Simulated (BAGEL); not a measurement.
# CH5BN2 (SMILES B1NCN1): a chain of runs

Aim: the energy (HF/def2-SVP), then the energy (NEVPT2(2,2)/def2-SVP), then the energy (CASPT2(2,2)/def2-SVP) of CH5BN2. 

The calculation is run with BAGEL 1.2.2.

1 further run of the same task is left out (set aside as unsound or not needed).

## Step 1: Starting point

The species is CH5BN2 (9 atoms), meant as a singlet with charge 0. SMILES: `B1NCN1`. The B1–H5 distance was set to 1.906 Å, away from the relaxed value. At this shape a bond of the SMILES string is far longer than usual.

Bond lengths: B1–N2 1.430 Å, N2–C3 1.458 Å, B1–N4 1.430 Å, C3–N4 1.458 Å, N2–H6 1.003 Å, C3–H7 1.097 Å, C3–H8 1.097 Å, N4–H9 1.003 Å. Some angles: B1–N2–C3 88.7°, N2–B1–N4 92.5°, N2–C3–N4 90.2°, B1–N4–C3 88.7°, B1–N2–H6 135.4°, C3–N2–H6 124.3°, N2–C3–H7 113.7°, N2–C3–H8 114.4°, N4–C3–H7 114.4°, N4–C3–H8 113.7°. A long bond or contact: B1–H5 1.906 Å.

## Step 2: The energy at HF/def2-SVP (density fitting with svp-jkfit) (run 1)

The input, calc.json:

```json
{ "bagel" : [

{
  "title" : "molecule",
  "basis" : "svp",
  "df_basis" : "svp-jkfit",
  "angstrom" : true,
  "geometry" : [
    { "atom" : "B", "xyz" : [   -0.195179,    0.334905,   -0.159944 ] },
    { "atom" : "N", "xyz" : [    1.106821,   -0.218795,   -0.366644 ] },
    { "atom" : "C", "xyz" : [    0.773021,   -1.271295,    0.586256 ] },
    { "atom" : "N", "xyz" : [   -0.548579,   -0.685095,    0.777756 ] },
    { "atom" : "H", "xyz" : [   -1.109600,    1.851900,   -0.864600 ] },
    { "atom" : "H", "xyz" : [    2.029421,    0.153105,   -0.497244 ] },
    { "atom" : "H", "xyz" : [    0.762921,   -2.275995,    0.147156 ] },
    { "atom" : "H", "xyz" : [    1.389821,   -1.272995,    1.492856 ] },
    { "atom" : "H", "xyz" : [   -1.376879,   -1.213295,    0.981256 ] }
  ]
},
{
  "title" : "hf"
},
{
  "title" : "print",
  "file" : "orbitals.molden",
  "orbitals" : true
}

]}
```

Launch:

```console
$ BAGEL_NUM_THREADS=1 BAGEL calc.json > calc.out
```

Standard output:

```text
* using 1 threads per process

  ===============================================================
  ===============================================================

  *** Geometry ***

  { "atom" : "B", "xyz" : [     -0.368835,      0.632879,     -0.302250 ] },
  { "atom" : "N", "xyz" : [      2.091589,     -0.413463,     -0.692857 ] },
  { "atom" : "C", "xyz" : [      1.460798,     -2.402399,      1.107863 ] },
[... 5 lines of this table left out ...]
  { "atom" : "H", "xyz" : [     -2.601924,     -2.292795,      1.854305 ] },

  Number of auxiliary basis functions:      394

  Since a DF basis is specified, we compute 2- and 3-index integrals:
    o Being stored without compression. Storage requirement is 0.021 GB

  Number of basis functions:       81
  Number of electrons      :       30

    * METHOD: MOLECULE                             0.15

  *** RHF ***

  === Nuclear Repulsion ===
   112.8278319645

      * DIIS with orbital gradients will be used.

  === RHF iteration (svp) ===
      0       -173.95740168          0.01991008           0.03
      1       -174.10507395          0.01210325           0.03
      2       -174.15907614          0.00158773           0.03
[... 9 lines of this table left out ...]
     12       -174.16093212          0.00000001           0.03
    * SCF iteration converged.

    * Permanent dipole moment:
           (   -0.551652,     0.915171,    -0.425378) a.u.

    * METHOD: HF                                   0.49

    * METHOD: PRINT                                0.02

  ===============================================================
```

It took 0.78 s on 1 thread of Arm Neoverse V1, shared host; peak memory 0.15 GiB.

## Step 3: A single-point energy at NEVPT2(2,2)/def2-SVP (density fitting with svp-jkfit) (run 2)

The input, input.json:

```json
{ "bagel": [

{
  "title": "molecule",
  "basis": "svp",
  "df_basis": "svp-jkfit",
  "angstrom": "true",
  "geometry": [
    { "atom": "B", "xyz": [      -0.195179,       0.334905,      -0.159944 ] },
    { "atom": "N", "xyz": [       1.106821,      -0.218795,      -0.366644 ] },
    { "atom": "C", "xyz": [       0.773021,      -1.271295,       0.586256 ] },
    { "atom": "N", "xyz": [      -0.548579,      -0.685095,       0.777756 ] },
    { "atom": "H", "xyz": [      -1.109600,       1.851900,      -0.864600 ] },
    { "atom": "H", "xyz": [       2.029421,       0.153105,      -0.497244 ] },
    { "atom": "H", "xyz": [       0.762921,      -2.275995,       0.147156 ] },
    { "atom": "H", "xyz": [       1.389821,      -1.272995,       1.492856 ] },
    { "atom": "H", "xyz": [      -1.376879,      -1.213295,       0.981256 ] }
  ]
},

{ "title": "hf" },

{ "title": "nevpt2", "nstate": 1, "nact": 2, "nclosed": 14, "active": [15, 16], "maxiter": 200, "natocc": "true", "ncore": 4 },

{ "title": "print", "file": "orbitals.molden", "orbitals": "true" }

]}
```

Launch:

```console
$ BAGEL_NUM_THREADS=1 BAGEL input.json > input.out
```

Standard output:

```text
* using 1 threads per process

  ===============================================================
  ===============================================================

  *** Geometry ***

  { "atom" : "B", "xyz" : [     -0.368835,      0.632879,     -0.302250 ] },
  { "atom" : "N", "xyz" : [      2.091589,     -0.413463,     -0.692857 ] },
  { "atom" : "C", "xyz" : [      1.460798,     -2.402399,      1.107863 ] },
[... 5 lines of this table left out ...]
  { "atom" : "H", "xyz" : [     -2.601924,     -2.292795,      1.854305 ] },

[... 23 lines left out ...]
    * SCF iteration converged.
[... 1 line left out ...]
    * Permanent dipole moment:
[... 28 lines left out ...]
    * Second-order optimization converged. *
[... 9 lines left out ...]
     * ci vector, state   0, <S^2> = 0.0000
       2.     0.9753879159
       .2    -0.2204958355

  === DF-NEVPT2 calculation ===

    * 3-index integral transformation done
    * assembly done

      NEVPT2 correlation energy:   -0.5319137899      0.17

          (+0)     -0.4994246965
          (+0)'    -0.0056467272
          (+1)     -0.0079766839
          (+1)'    -0.0000000000
          (+2)     -0.0001199621
          (-1)     -0.0135270802
          (-1)'     0.0000000000
          (-2)     -0.0052186399

      NEVPT2 total energy:       -174.7254954059

    * METHOD: NEVPT2                               1.89

    * METHOD: PRINT                                0.02

  ===============================================================
```

It took 2.7 s on 1 thread of Arm Neoverse V1, shared host; peak memory 0.15 GiB.

## Step 4: A single-point energy at CASPT2(2,2)/def2-SVP (density fitting with svp-jkfit) (run 3)

The input, job.json:

```json
{ "bagel" : [

{
  "title" : "molecule",
  "basis" : "svp",
  "df_basis" : "svp-jkfit",
  "angstrom" : true,
  "geometry" : [
    { "atom" : "B", "xyz" : [      -0.195179,       0.334905,      -0.159944 ] },
    { "atom" : "N", "xyz" : [       1.106821,      -0.218795,      -0.366644 ] },
    { "atom" : "C", "xyz" : [       0.773021,      -1.271295,       0.586256 ] },
    { "atom" : "N", "xyz" : [      -0.548579,      -0.685095,       0.777756 ] },
    { "atom" : "H", "xyz" : [      -1.109600,       1.851900,      -0.864600 ] },
    { "atom" : "H", "xyz" : [       2.029421,       0.153105,      -0.497244 ] },
    { "atom" : "H", "xyz" : [       0.762921,      -2.275995,       0.147156 ] },
    { "atom" : "H", "xyz" : [       1.389821,      -1.272995,       1.492856 ] },
    { "atom" : "H", "xyz" : [      -1.376879,      -1.213295,       0.981256 ] }
  ]
},

{ "title" : "hf" },

{ "title" : "casscf", "nstate" : 1, "nact" : 2, "nclosed" : 14, "active" : [15, 16], "maxiter" : 200, "natocc" : true },

{ "title" : "print", "file" : "orbitals.molden", "orbitals" : true },

{ "title" : "smith", "method" : "caspt2", "ms" : true, "xms" : true, "sssr" : true, "shift" : 0.2, "shift_imag" : true, "ncore" : 4 }

]}
```

Launch:

```console
$ BAGEL_NUM_THREADS=1 BAGEL job.json > job.out
```

Standard output:

```text
* using 1 threads per process

  ===============================================================
  ===============================================================

  *** Geometry ***

  { "atom" : "B", "xyz" : [     -0.368835,      0.632879,     -0.302250 ] },
  { "atom" : "N", "xyz" : [      2.091589,     -0.413463,     -0.692857 ] },
  { "atom" : "C", "xyz" : [      1.460798,     -2.402399,      1.107863 ] },
[... 5 lines of this table left out ...]
  { "atom" : "H", "xyz" : [     -2.601924,     -2.292795,      1.854305 ] },

[... 25 lines left out ...]
    * Permanent dipole moment:
[... 37 lines left out ...]
     * ci vector, state   0, <S^2> = 0.0000
[... 21 lines left out ...]
       #      aibj      arbs      arbi      airj      risj      airs      arst      rist         Etot      error   time
[... 8 lines left out ...]
      ------------------------------------------------------------------------------------------------------------------

    * CASPT2 energy : state  0     -174.7289711291
        w/o shift correction       -174.7264739388
        reference weight              0.8552169692

    * METHOD: SMITH                                0.48

  ===============================================================
```

It took 3 s on 1 thread of Arm Neoverse V1, shared host; peak memory 0.16 GiB.

## Step 5: What came out

| quantity | value |
| --- | --- |
| run 1, HF/def2-SVP: total energy | -174.16093 Eh |
| run 1, HF/def2-SVP: dipole moment | 2.92 D |
| run 1, HF/def2-SVP: HOMO energy | -10.31 eV |
| run 1, HF/def2-SVP: LUMO energy | 4.06 eV |
| run 1, HF/def2-SVP: HOMO–LUMO gap | 14.36 eV |
| run 2, NEVPT2(2,2)/def2-SVP: total energy | -174.72550 Eh |
| run 3, CASPT2(2,2)/def2-SVP: total energy | -174.72897 Eh |
